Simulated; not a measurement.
**GaH4+ (triplet): inputs that go wrong at scale of all distances = 2.390**

3 inputs are run for GaH4+ (triplet) as typed; the log has to tell whether the result can be used and what must change.

Method: the settings change from run to run; program: unnamed code, Gaussian basis.

20 further runs of the same task are left out: 3 for a known fault of the program, 16 that didn't finish, 1 set aside as unsound or not needed.

### 1 The system

The geometry derives from a PBE0/def2-TZVP stationary point (not a proven minimum). All distances are scaled together. No spin-orbit coupling is included. 

5 atoms, charge 1, spin multiplicity 3.

Atoms are counted from 1 here; the program's logs count them from 0.

No contacts short enough for the rule that draws bonds.

As a file:

```xyz
5
charge 1, multiplicity 3
Ga    0.00000    0.00000    0.00000
H     1.55949    1.58721    3.23575
H    -1.58341   -1.56329    3.23577
H    -1.56326    1.55946   -3.24740
H     1.58719   -1.58339   -3.22413
```

### 2 Try 1

The input, in.yaml:

```yaml
crystal:
  periodic: [false, false, false]
  atoms:
    - {symbol: Ga, position_ang: [0.000000, 0.000000, 0.000000]}
    - {symbol: H, position_ang: [1.559485, 1.587211, 3.235747]}
    - {symbol: H, position_ang: [-1.583410, -1.563285, 3.235775]}
    - {symbol: H, position_ang: [-1.563264, 1.559463, -3.247395]}
    - {symbol: H, position_ang: [1.587189, -1.583389, -3.224128]}
basis:
  gaussian: {orbitals: cc-pVDZ}
total_charge: 1
magnetization: {spin_polarized: false, initial_magnetization: 2}
correlation: {method: sc_nevpt2, electrons: valence, active_space: {window: {electrons: 4, orbitals: 4}, states: [{multiplicity: 3, weights: [1, 1]}], root: 2}}
```

Launch:

```bash
$ dft run in.yaml --threads 1 --pin off --events-out ev --progress --plain --max-ram 2393MiB
```

Standard output:

```text
Error: the active space averages no state 2, counted from zero
```

Run time: 0.03 s. Hardware: 1 thread of Arm Neoverse N1, shared host.

What is wrong: The run was refused. The root asked for lies beyond the states averaged. Cure: average more states or name a lower root.

### 3 Try 2

The input, in.yaml:

```yaml
crystal:
  periodic: [false, false, false]
  atoms:
    - {symbol: Ga, position_ang: [0.000000, 0.000000, 0.000000]}
    - {symbol: H, position_ang: [1.559485, 1.587211, 3.235747]}
    - {symbol: H, position_ang: [-1.583410, -1.563285, 3.235775]}
    - {symbol: H, position_ang: [-1.563264, 1.559463, -3.247395]}
    - {symbol: H, position_ang: [1.587189, -1.583389, -3.224128]}
basis:
  gaussian: {orbitals: "6-31G*"}
total_charge: 1
magnetization: {spin_polarized: false, initial_magnetization: 2}
correlation: {method: fic_mrcisd_q, electrons: outside_noble_gas}
scf: {omitted_lower_state_checks: [cluster_reference]}
```

The command is unchanged.

Standard output:

```text
Error: this correlation method needs an active space: name one as the reference
```

Wall time 0.03 s (1 thread of Arm Neoverse N1, shared host).

Diagnosis: The run was refused. This method needs an active space and has none. Fix: add an active_space block.

### 4 Try 3

The input, in.yaml:

```yaml
crystal:
  periodic: [false, false, false]
  atoms:
    - {symbol: Ga, position_ang: [0.000000, 0.000000, 0.000000]}
    - {symbol: H, position_ang: [1.559485, 1.587211, 3.235747]}
    - {symbol: H, position_ang: [-1.583410, -1.563285, 3.235775]}
    - {symbol: H, position_ang: [-1.563264, 1.559463, -3.247395]}
    - {symbol: H, position_ang: [1.587189, -1.583389, -3.224128]}
basis:
  gaussian: {orbitals: cc-pVDZ}
total_charge: 1
magnetization: {spin_polarized: false, initial_magnetization: 2}
correlation: {method: fic_mrcisd_q, electrons: outside_noble_gas}
accuracy: high
```

Same command.

Standard output:

```text
Error: this correlation method needs an active space: name one as the reference
```

Wall time 0.03 s (1 thread of Arm Neoverse N1, shared host).

Diagnosis: The run was refused. This method needs an active space and has none. To mend it, add an active_space block.

### 5 How the runs ended

```csv
try,level,ended,cause,time
1,"NEVPT2(4,4)/cc-pVDZ",refused,the root asked for lies beyond the states averaged,0.03 s
2,'fic_mrcisd_q'/6-31G*,refused,this method needs an active space and has none,0.03 s
3,'fic_mrcisd_q'/cc-pVDZ,refused,this method needs an active space and has none,0.03 s
```

3 refused.
